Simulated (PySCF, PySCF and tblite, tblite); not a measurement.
# C7H13F3: conformers and averaged spectra, part 2 of 4

PySCF and tblite. Atoms count from 0. Earlier steps stand in the parts before.

## (6) GFN2-xTB relaxation, conformer 9

Job settings and geometry (Å):

```
{"job": {"xc": "GFN2-xTB", "basis": "xTB", "kind": "relax"}, "charge": 0, "multiplicity": 1}
C     -2.798500     1.130600    -0.340600
C     -2.486100    -0.224800    -0.940800
C     -1.301600    -0.935800    -0.236400
C      0.026000    -0.202600    -0.435200
C      1.174100    -1.007000     0.206400
C      2.555900    -0.419400    -0.084700
C      2.809500     0.938900     0.544500
F      2.033600     1.899200     0.015400
F      2.591000     0.904600     1.880300
F      4.090200     1.309900     0.361900
H     -3.713000     1.537400    -0.809200
H     -2.001100     1.845900    -0.507800
H     -2.992000     1.063300     0.747600
H     -2.268100    -0.122600    -2.004500
H     -3.372100    -0.858600    -0.842000
H     -1.529200    -1.039200     0.842500
H     -1.230500    -1.943300    -0.646900
H      0.217800    -0.069200    -1.496000
H     -0.028300     0.782300     0.043500
H      1.162000    -2.027400    -0.189400
H      1.018200    -1.077900     1.286400
H      3.311900    -1.116600     0.301700
H      2.725500    -0.340700    -1.151800
```

Log:

```text
step      E/eV     max force
  0    -975.29563    0.868
  1    -975.33601    0.324
  2    -975.34768    0.177
  3    -975.35288    0.103
  4    -975.35406    0.080
  5    -975.35479    0.064
  6    -975.35539    0.050
  7    -975.35579    0.054
  8    -975.35607    0.046
  9    -975.35633    0.038
 10    -975.35633    0.038
 11    -975.35646    0.032
 12    -975.35668    0.025
 13    -975.35681    0.028
 14    -975.35703    0.036
 15    -975.35729    0.041
 16    -975.35769    0.046
 17    -975.35815    0.051
 18    -975.35869    0.050
 19    -975.35927    0.047
 20    -975.35983    0.042
 21    -975.36020    0.032
 22    -975.36038    0.031
 23    -975.36048    0.026
 24    -975.36057    0.018
 25    -975.36064    0.014
 26    -975.36068    0.012
 27    -975.36071    0.013
 28    -975.36075    0.015
 29    -975.36081    0.014
 30    -975.36086    0.014
 31    -975.36089    0.015
 32    -975.36092    0.012
 33    -975.36094    0.013
 34    -975.36098    0.013
 35    -975.36101    0.013
 36    -975.36103    0.014
 37    -975.36106    0.015
 38    -975.36110    0.013
 39    -975.36113    0.013
 40    -975.36117    0.012
 41    -975.36119    0.014
 42    -975.36121    0.012
 43    -975.36123    0.010
 44    -975.36125    0.011
 45    -975.36128    0.014
 46    -975.36131    0.014
 47    -975.36135    0.015
 48    -975.36139    0.014
 49    -975.36142    0.015
 50    -975.36146    0.016
 51    -975.36150    0.019
 52    -975.36155    0.017
 53    -975.36160    0.012
 54    -975.36163    0.012
 55    -975.36166    0.009
 56    -975.36168    0.008
 57    -975.36169    0.008
 58    -975.36171    0.007
 59    -975.36172    0.007
 60    -975.36172    0.007
 61    -975.36173    0.005
 62    -975.36174    0.005
 63    -975.36174    0.005
 64    -975.36175    0.005
 65    -975.36175    0.005
 66    -975.36176    0.003
```

The energy fell by 0.066 eV, and the atoms moved 0.06 Å (root mean square).

GFN2-xTB relaxation, conformer 10:

Job settings and geometry (Å):

```
{"job": {"xc": "GFN2-xTB", "basis": "xTB", "kind": "relax"}, "charge": 0, "multiplicity": 1}
C      2.674100    -1.036500     0.056500
C      1.453200    -0.995800     0.971600
C      0.972000     0.411400     1.290800
C      0.514500     1.245000     0.066100
C     -0.583600     0.605500    -0.780400
C     -1.888300     0.353300    -0.027800
C     -2.973000    -0.167800    -0.938700
F     -4.102900    -0.385500    -0.231400
F     -3.256500     0.705200    -1.916600
F     -2.618800    -1.339300    -1.505500
H      2.412800    -0.669200    -0.944300
H      3.026100    -2.063800    -0.045600
H      3.477100    -0.422400     0.466100
H      1.736200    -1.481800     1.925700
H      0.647900    -1.595100     0.553900
H      0.135600     0.350500     2.019500
H      1.763500     0.969400     1.801900
H      0.164700     2.208800     0.432500
H      1.382600     1.448400    -0.556700
H     -0.216800    -0.326000    -1.225500
H     -0.787900     1.292600    -1.621500
H     -1.718800    -0.371200     0.777400
H     -2.218600     1.291200     0.457300
```

Log:

```text
step      E/eV     max force
  0    -975.28940    0.949
  1    -975.33444    0.434
  2    -975.34759    0.190
  3    -975.35312    0.086
  4    -975.35401    0.056
  5    -975.35463    0.047
  6    -975.35519    0.048
  7    -975.35555    0.038
  8    -975.35555    0.038
  9    -975.35568    0.029
 10    -975.35584    0.024
 11    -975.35594    0.024
 12    -975.35606    0.033
 13    -975.35620    0.033
 14    -975.35641    0.042
 15    -975.35665    0.039
 16    -975.35686    0.030
 17    -975.35699    0.029
 18    -975.35708    0.025
 19    -975.35718    0.021
 20    -975.35727    0.024
 21    -975.35735    0.028
 22    -975.35742    0.022
 23    -975.35746    0.015
 24    -975.35748    0.009
 25    -975.35750    0.008
 26    -975.35751    0.008
 27    -975.35752    0.007
 28    -975.35753    0.008
 29    -975.35754    0.007
 30    -975.35754    0.005
 31    -975.35755    0.005
 32    -975.35755    0.004
```

Hardware: 1 thread of Arm Neoverse V1, shared host.

Relaxing gained 0.068 eV and moved the atoms by 0.02 Å on average (rms).

## (7) Shieldings, conformer 1: PBE0/6-31G*

Job settings and geometry (Å):

```
{"job": {"xc": "PBE0", "basis": "6-31G*", "kind": "nmr", "pop": true}, "charge": 0, "multiplicity": 1}
C     -3.813420    -0.160842     0.029435
C     -2.529010     0.544931     0.445453
C     -1.288304    -0.246319     0.037202
C     -0.000166     0.459391     0.453914
C      1.240516    -0.331540     0.046398
C      2.521067     0.388410     0.471050
C      3.752033    -0.392706     0.066173
F      3.794958    -1.614015     0.620639
F      3.835429    -0.575709    -1.260616
F      4.886546     0.228214     0.433156
H     -3.844249    -0.292245    -1.049851
H     -4.682477     0.419578     0.329505
H     -3.877769    -1.141727     0.495073
H     -2.526602     0.684514     1.528856
H     -2.493583     1.534582    -0.015585
H     -1.324743    -1.235738     0.498378
H     -1.289909    -0.386128    -1.046042
H      0.033418     1.448791    -0.007770
H     -0.000313     0.598858     1.537280
H      1.247743    -0.468742    -1.036965
H      1.212584    -1.320030     0.509689
H      2.586786     1.371368     0.000810
H      2.554712     0.514089     1.554905
```

Log:

```text
coarse grid: 18920 points
cycle   1  E = -573.3707494243  dE =  1.145e+00  |g| = 9.557e-01  |ddm| = 4.067e+00
cycle   2  E = -573.2408565760  dE =  1.299e-01  |g| = 1.332e+00  |ddm| = 1.474e+00
cycle   3  E = -573.5443391456  dE = -3.035e-01  |g| = 8.186e-02  |ddm| = 8.410e-01
cycle   4  E = -573.5456899116  dE = -1.351e-03  |g| = 3.290e-02  |ddm| = 9.704e-02
cycle   5  E = -573.5459465282  dE = -2.566e-04  |g| = 4.341e-03  |ddm| = 3.192e-02
cycle   6  E = -573.5459505273  dE = -3.999e-06  |g| = 1.042e-03  |ddm| = 5.183e-03
final grid: 183104 points
cycle   7  E = -573.5052081463  dE = -6.737e-05  |g| = 1.157e-02  |ddm| = 3.305e-02
cycle   8  E = -573.5051976065  dE =  1.054e-05  |g| = 1.400e-02  |ddm| = 2.328e-02
cycle   9  E = -573.5052405866  dE = -4.298e-05  |g| = 1.035e-03  |ddm| = 1.171e-02
cycle  10  E = -573.5052407806  dE = -1.940e-07  |g| = 2.461e-04  |ddm| = 8.796e-04
cycle  11  E = -573.5052407914  dE = -1.085e-08  |g| = 4.553e-05  |ddm| = 2.129e-04
cycle  12  E = -573.5052407919  dE = -4.368e-10  |g| = 1.517e-05  |ddm| = 5.765e-05
converged SCF energy = -573.5052407919

GIAO shielding tensors (ppm)
atom      isotropic    diamagn.    paramagn.     s11        s22        s33       span
  0 C      179.886     245.321     -65.435    169.554    174.292    195.811     26.257
  1 C      169.961     244.546     -74.585    158.513    168.100    183.271     24.757
  2 C      161.584     245.781     -84.197    143.505    157.423    183.825     40.320
  3 C      163.404     246.453     -83.050    146.793    159.390    184.027     37.234
  4 C      169.787     248.753     -78.966    155.267    169.098    184.997     29.730
  5 C      158.998     249.657     -90.659    140.427    155.319    181.248     40.820
  6 C       68.180     246.420    -178.240     64.778     66.565     73.197      8.419
  7 F      282.779     474.602    -191.823    200.932    290.825    356.581    155.648
  8 F      282.823     475.579    -192.756    200.983    290.860    356.627    155.644
  9 F      273.997     464.532    -190.535    190.723    274.343    356.925    166.202
 10 H       31.423      28.977       2.446     27.356     29.969     36.945      9.589
 11 H       31.202      28.069       3.133     26.593     28.719     38.293     11.700
 12 H       31.423      28.958       2.465     27.355     29.968     36.944      9.589
 13 H       30.859      31.200      -0.341     25.821     31.451     35.304      9.483
 14 H       30.858      31.184      -0.326     25.820     31.449     35.305      9.485
 15 H       30.884      33.057      -2.173     26.050     32.539     34.064      8.014
 16 H       30.883      32.998      -2.114     26.050     32.536     34.065      8.015
 17 H       30.974      33.340      -2.366     25.909     32.663     34.351      8.442
 18 H       30.975      33.362      -2.387     25.908     32.665     34.351      8.443
 19 H       30.657      33.715      -3.058     24.966     32.825     34.181      9.215
 20 H       30.657      33.675      -3.018     24.967     32.822     34.182      9.215
 21 H       30.461      30.682      -0.221     26.132     31.274     33.978      7.846
 22 H       30.460      30.432       0.028     26.135     31.266     33.978      7.843
```

Run time: 29 s. Hardware: 1 thread of Arm Neoverse V1, shared host; peak memory 0.78 GiB.

Key values: HOMO -8.76 eV, LUMO 2.56 eV; dipole 2.39 D.

## (8) Shieldings, conformer 2: PBE0/6-31G*

Job settings and geometry (Å):

```
{"job": {"xc": "PBE0", "basis": "6-31G*", "kind": "nmr", "pop": false}, "charge": 0, "multiplicity": 1}
C      3.168934     1.570764    -0.236729
C      2.471602     0.220466    -0.345470
C      0.951204     0.365097    -0.330828
C      0.253747    -0.990131    -0.428266
C     -1.266036    -0.884530    -0.547442
C     -1.915288    -0.321330     0.718166
C     -3.424003    -0.346040     0.609011
F     -3.912049    -1.586147     0.449150
F     -4.017828     0.153581     1.706919
F     -3.878881     0.376172    -0.426796
H      4.248828     1.445650    -0.247986
H      2.891491     2.070887     0.688608
H      2.889422     2.212758    -1.069115
H      2.780258    -0.415957     0.486941
H      2.778580    -0.273182    -1.270126
H      0.656944     0.871140     0.590358
H      0.642088     0.991613    -1.170546
H      0.628306    -1.514214    -1.309884
H      0.508323    -1.593989     0.445419
H     -1.677231    -1.878342    -0.737860
H     -1.522739    -0.247145    -1.396017
H     -1.639481    -0.915277     1.591519
H     -1.620945     0.715142     0.886080
```

Log:

```text
coarse grid: 18920 points
cycle   1  E = -573.3724333092  dE =  1.150e+00  |g| = 9.552e-01  |ddm| = 4.069e+00
cycle   2  E = -573.2431315595  dE =  1.293e-01  |g| = 1.330e+00  |ddm| = 1.466e+00
cycle   3  E = -573.5457951862  dE = -3.027e-01  |g| = 8.016e-02  |ddm| = 8.367e-01
cycle   4  E = -573.5470673236  dE = -1.272e-03  |g| = 3.357e-02  |ddm| = 9.606e-02
cycle   5  E = -573.5473335498  dE = -2.662e-04  |g| = 4.860e-03  |ddm| = 3.322e-02
cycle   6  E = -573.5473388256  dE = -5.276e-06  |g| = 1.051e-03  |ddm| = 6.304e-03
final grid: 183104 points
cycle   7  E = -573.5040795159  dE = -5.213e-05  |g| = 1.190e-02  |ddm| = 3.129e-02
cycle   8  E = -573.5040665777  dE =  1.294e-05  |g| = 1.464e-02  |ddm| = 2.346e-02
cycle   9  E = -573.5041131987  dE = -4.662e-05  |g| = 1.039e-03  |ddm| = 1.222e-02
cycle  10  E = -573.5041133975  dE = -1.988e-07  |g| = 2.425e-04  |ddm| = 9.041e-04
cycle  11  E = -573.5041134084  dE = -1.081e-08  |g| = 4.705e-05  |ddm| = 2.196e-04
cycle  12  E = -573.5041134089  dE = -5.057e-10  |g| = 1.480e-05  |ddm| = 6.495e-05
converged SCF energy = -573.5041134089

GIAO shielding tensors (ppm)
atom      isotropic    diamagn.    paramagn.     s11        s22        s33       span
  0 C      179.851     245.861     -66.010    169.470    174.273    195.810     26.340
  1 C      170.007     243.923     -73.917    158.623    168.072    183.326     24.703
  2 C      163.689     246.396     -82.707    144.937    164.107    182.023     37.085
  3 C      165.152     245.092     -79.940    153.658    163.105    178.693     25.035
  4 C      170.921     245.555     -74.634    162.356    167.674    182.732     20.376
  5 C      160.892     250.984     -90.092    142.569    159.272    180.835     38.266
  6 C       67.720     247.514    -179.793     63.542     66.244     73.374      9.832
  7 F      283.218     470.934    -187.716    200.917    291.095    357.642    156.724
  8 F      273.506     468.830    -195.325    190.185    273.958    356.374    166.190
  9 F      282.412     474.525    -192.113    200.758    290.607    355.870    155.112
 10 H       31.192      28.319       2.873     26.561     28.657     38.357     11.796
 11 H       31.446      29.352       2.094     27.315     30.186     36.835      9.519
 12 H       31.412      29.279       2.133     27.406     29.912     36.918      9.513
 13 H       30.916      30.951      -0.035     25.921     31.361     35.466      9.545
 14 H       30.872      30.978      -0.106     25.877     31.188     35.550      9.672
 15 H       30.812      33.480      -2.668     25.163     32.938     34.334      9.170
 16 H       31.160      33.119      -1.959     26.342     32.653     34.484      8.141
 17 H       30.678      32.006      -1.328     25.175     31.271     35.589     10.413
 18 H       31.017      32.443      -1.426     26.415     31.653     34.984      8.569
 19 H       30.469      31.528      -1.059     24.410     31.391     35.607     11.197
 20 H       30.715      32.158      -1.443     25.814     31.685     34.646      8.833
 21 H       30.715      31.542      -0.828     26.334     31.489     34.320      7.986
 22 H       30.149      32.686      -2.538     24.890     32.269     33.287      8.397
```

It took 32 s on 1 thread of Arm Neoverse V1, shared host; peak memory 0.79 GiB.

This run: HOMO -8.83 eV, LUMO 2.61 eV; dipole 2.42 D.

## (9) Shieldings, conformer 3: PBE0/6-31G*

Job settings and geometry (Å):

```
{"job": {"xc": "PBE0", "basis": "6-31G*", "kind": "nmr", "pop": false}, "charge": 0, "multiplicity": 1}
C     -3.205804     0.772029    -0.232647
C     -2.673073    -0.637202    -0.000342
C     -1.312163    -0.661867     0.696032
C     -0.187101    -0.085371    -0.160903
C      1.168096    -0.235918     0.525532
C      2.293175     0.358606    -0.322255
C      3.633803     0.203648     0.361940
F      4.636920     0.720080    -0.369075
F      3.680208     0.819637     1.553334
F      3.953854    -1.080172     0.586366
H     -2.581738     1.316736    -0.936191
H     -3.237158     1.325994     0.703050
H     -4.213572     0.730279    -0.639245
H     -2.597587    -1.159085    -0.956921
H     -3.386735    -1.185255     0.618771
H     -1.376284    -0.102502     1.631882
H     -1.066278    -1.696571     0.946322
H     -0.166247    -0.602225    -1.122952
H     -0.373682     0.972136    -0.352190
H      1.373440    -1.293698     0.702915
H      1.143736     0.267119     1.494468
H      2.357903    -0.144355    -1.288892
H      2.131534     1.424942    -0.490742
```

Log:

```text
coarse grid: 18920 points
cycle   1  E = -573.3697268056  dE =  1.151e+00  |g| = 9.561e-01  |ddm| = 4.069e+00
cycle   2  E = -573.2379147644  dE =  1.318e-01  |g| = 1.335e+00  |ddm| = 1.478e+00
cycle   3  E = -573.5435236079  dE = -3.056e-01  |g| = 7.982e-02  |ddm| = 8.453e-01
cycle   4  E = -573.5447861978  dE = -1.263e-03  |g| = 3.351e-02  |ddm| = 9.594e-02
cycle   5  E = -573.5450515321  dE = -2.653e-04  |g| = 4.771e-03  |ddm| = 3.277e-02
cycle   6  E = -573.5450566073  dE = -5.075e-06  |g| = 1.031e-03  |ddm| = 6.189e-03
final grid: 183104 points
cycle   7  E = -573.5040223396  dE = -5.260e-05  |g| = 1.156e-02  |ddm| = 3.082e-02
cycle   8  E = -573.5040102559  dE =  1.208e-05  |g| = 1.423e-02  |ddm| = 2.259e-02
cycle   9  E = -573.5040536322  dE = -4.338e-05  |g| = 9.630e-04  |ddm| = 1.173e-02
cycle  10  E = -573.5040538008  dE = -1.686e-07  |g| = 2.601e-04  |ddm| = 8.655e-04
cycle  11  E = -573.5040538133  dE = -1.256e-08  |g| = 4.500e-05  |ddm| = 2.304e-04
cycle  12  E = -573.5040538138  dE = -4.543e-10  |g| = 1.488e-05  |ddm| = 6.413e-05
converged SCF energy = -573.5040538138

GIAO shielding tensors (ppm)
atom      isotropic    diamagn.    paramagn.     s11        s22        s33       span
  0 C      181.742     246.824     -65.083    168.801    181.995    194.429     25.628
  1 C      171.719     241.380     -69.661    165.102    168.553    181.501     16.398
  2 C      163.333     244.767     -81.435    152.268    159.643    178.087     25.819
  3 C      166.352     246.864     -80.511    148.591    168.310    182.155     33.564
  4 C      169.628     247.655     -78.027    155.068    168.758    185.058     29.990
  5 C      159.027     250.062     -91.035    140.539    155.280    181.263     40.724
  6 C       68.154     247.055    -178.901     64.718     66.530     73.214      8.496
  7 F      274.017     466.077    -192.060    190.769    274.372    356.910    166.141
  8 F      282.761     474.410    -191.650    200.971    290.733    356.579    155.607
  9 F      282.755     473.742    -190.987    200.940    290.658    356.667    155.728
 10 H       31.198      30.180       1.018     26.290     31.549     35.754      9.464
 11 H       31.676      29.849       1.827     27.845     29.851     37.332      9.487
 12 H       31.267      28.929       2.338     26.755     28.687     38.358     11.603
 13 H       30.941      29.923       1.018     26.746     30.114     35.962      9.215
 14 H       30.626      29.539       1.087     25.206     29.642     37.031     11.825
 15 H       30.953      32.182      -1.229     26.541     31.470     34.848      8.307
 16 H       30.681      31.807      -1.126     25.253     31.633     35.159      9.906
 17 H       31.269      33.262      -1.993     26.122     32.722     34.964      8.843
 18 H       30.663      33.635      -2.973     24.760     32.614     34.614      9.854
 19 H       30.667      33.139      -2.472     24.990     32.667     34.343      9.353
 20 H       30.706      33.205      -2.499     24.964     32.826     34.327      9.363
 21 H       30.439      30.958      -0.519     26.098     31.264     33.954      7.856
 22 H       30.443      31.139      -0.697     26.058     31.374     33.897      7.839
```

It took 35 s on 1 thread of Arm Neoverse V1, shared host; peak memory 0.79 GiB.

This run: HOMO -8.78 eV, LUMO 2.57 eV; dipole 2.39 D.

## (10) Shieldings, conformer 4: PBE0/6-31G*

Job settings and geometry (Å):

```
{"job": {"xc": "PBE0", "basis": "6-31G*", "kind": "nmr", "pop": false}, "charge": 0, "multiplicity": 1}
C     -3.243948     0.237133    -1.090470
C     -2.474852    -0.599613    -0.074882
C     -0.971146    -0.658860    -0.350261
C     -0.272004     0.682046    -0.133633
C      1.227547     0.635507    -0.426840
C      2.003302    -0.201209     0.592640
C      3.492235    -0.121791     0.336452
F      3.969250     1.129203     0.432627
F      4.194842    -0.860821     1.212755
F      3.830532    -0.563363    -0.884995
H     -3.049986    -0.117637    -2.100285
H     -2.961743     1.284916    -1.032598
H     -4.312647     0.166000    -0.902489
H     -2.868734    -1.618361    -0.091625
H     -2.641565    -0.198662     0.927317
H     -0.533392    -1.407515     0.312669
H     -0.808123    -0.987612    -1.379020
H     -0.717281     1.426859    -0.793715
H     -0.430050     1.012384     0.895406
H      1.622832     1.653707    -0.412245
H      1.391836     0.226809    -1.426045
H      1.825265     0.161602     1.606819
H      1.723076    -1.253736     0.537902
```

Log:

```text
coarse grid: 18920 points
cycle   1  E = -573.3692867508  dE =  1.150e+00  |g| = 9.568e-01  |ddm| = 4.069e+00
cycle   2  E = -573.2373953436  dE =  1.319e-01  |g| = 1.335e+00  |ddm| = 1.474e+00
cycle   3  E = -573.5433457790  dE = -3.060e-01  |g| = 7.848e-02  |ddm| = 8.430e-01
cycle   4  E = -573.5445426199  dE = -1.197e-03  |g| = 3.426e-02  |ddm| = 9.523e-02
cycle   5  E = -573.5448200830  dE = -2.775e-04  |g| = 4.812e-03  |ddm| = 3.343e-02
cycle   6  E = -573.5448251702  dE = -5.087e-06  |g| = 1.067e-03  |ddm| = 6.091e-03
final grid: 183104 points
cycle   7  E = -573.5027795918  dE = -6.158e-05  |g| = 1.177e-02  |ddm| = 3.181e-02
cycle   8  E = -573.5027669954  dE =  1.260e-05  |g| = 1.444e-02  |ddm| = 2.365e-02
cycle   9  E = -573.5028131907  dE = -4.620e-05  |g| = 9.699e-04  |ddm| = 1.222e-02
cycle  10  E = -573.5028133559  dE = -1.652e-07  |g| = 2.797e-04  |ddm| = 8.570e-04
cycle  11  E = -573.5028133699  dE = -1.402e-08  |g| = 4.929e-05  |ddm| = 2.339e-04
cycle  12  E = -573.5028133705  dE = -5.418e-10  |g| = 1.595e-05  |ddm| = 6.800e-05
converged SCF energy = -573.5028133705

GIAO shielding tensors (ppm)
atom      isotropic    diamagn.    paramagn.     s11        s22        s33       span
  0 C      181.947     246.238     -64.291    168.273    182.709    194.860     26.587
  1 C      172.271     242.449     -70.178    165.405    169.542    181.868     16.463
  2 C      165.853     246.045     -80.192    151.680    168.494    177.386     25.706
  3 C      168.255     245.842     -77.587    153.932    172.438    178.395     24.463
  4 C      171.277     246.059     -74.782    162.019    168.782    183.030     21.011
  5 C      160.946     250.694     -89.748    142.079    159.870    180.889     38.810
  6 C       67.698     247.387    -179.689     63.508     66.211     73.375      9.866
  7 F      283.185     472.134    -188.949    200.868    290.988    357.699    156.831
  8 F      273.381     467.945    -194.563    189.995    273.794    356.354    166.359
  9 F      282.440     474.185    -191.745    200.790    290.660    355.870    155.080
 10 H       31.696      29.564       2.133     27.690     29.942     37.457      9.767
 11 H       31.154      29.812       1.342     26.238     31.362     35.861      9.623
 12 H       31.269      28.620       2.649     26.712     28.705     38.391     11.680
 13 H       30.616      30.150       0.466     25.021     29.915     36.912     11.891
 14 H       31.031      30.446       0.585     26.583     30.444     36.067      9.484
 15 H       30.564      32.855      -2.291     24.322     32.232     35.139     10.817
 16 H       31.259      32.857      -1.598     26.617     31.873     35.287      8.670
 17 H       30.321      32.734      -2.413     23.979     31.586     35.399     11.420
 18 H       31.353      32.801      -1.449     26.464     32.025     35.570      9.106
 19 H       30.425      31.945      -1.520     24.209     31.567     35.498     11.289
 20 H       30.781      32.448      -1.667     25.647     31.972     34.724      9.076
 21 H       30.723      31.475      -0.752     26.260     31.493     34.416      8.156
 22 H       30.135      32.182      -2.047     24.917     32.406     33.082      8.165
```

It took 29 s on 1 thread of Arm Neoverse V1, shared host; peak memory 0.79 GiB.

Key values: HOMO -8.80 eV, LUMO 2.61 eV; dipole 2.42 D.

[end of part 2 of 4]
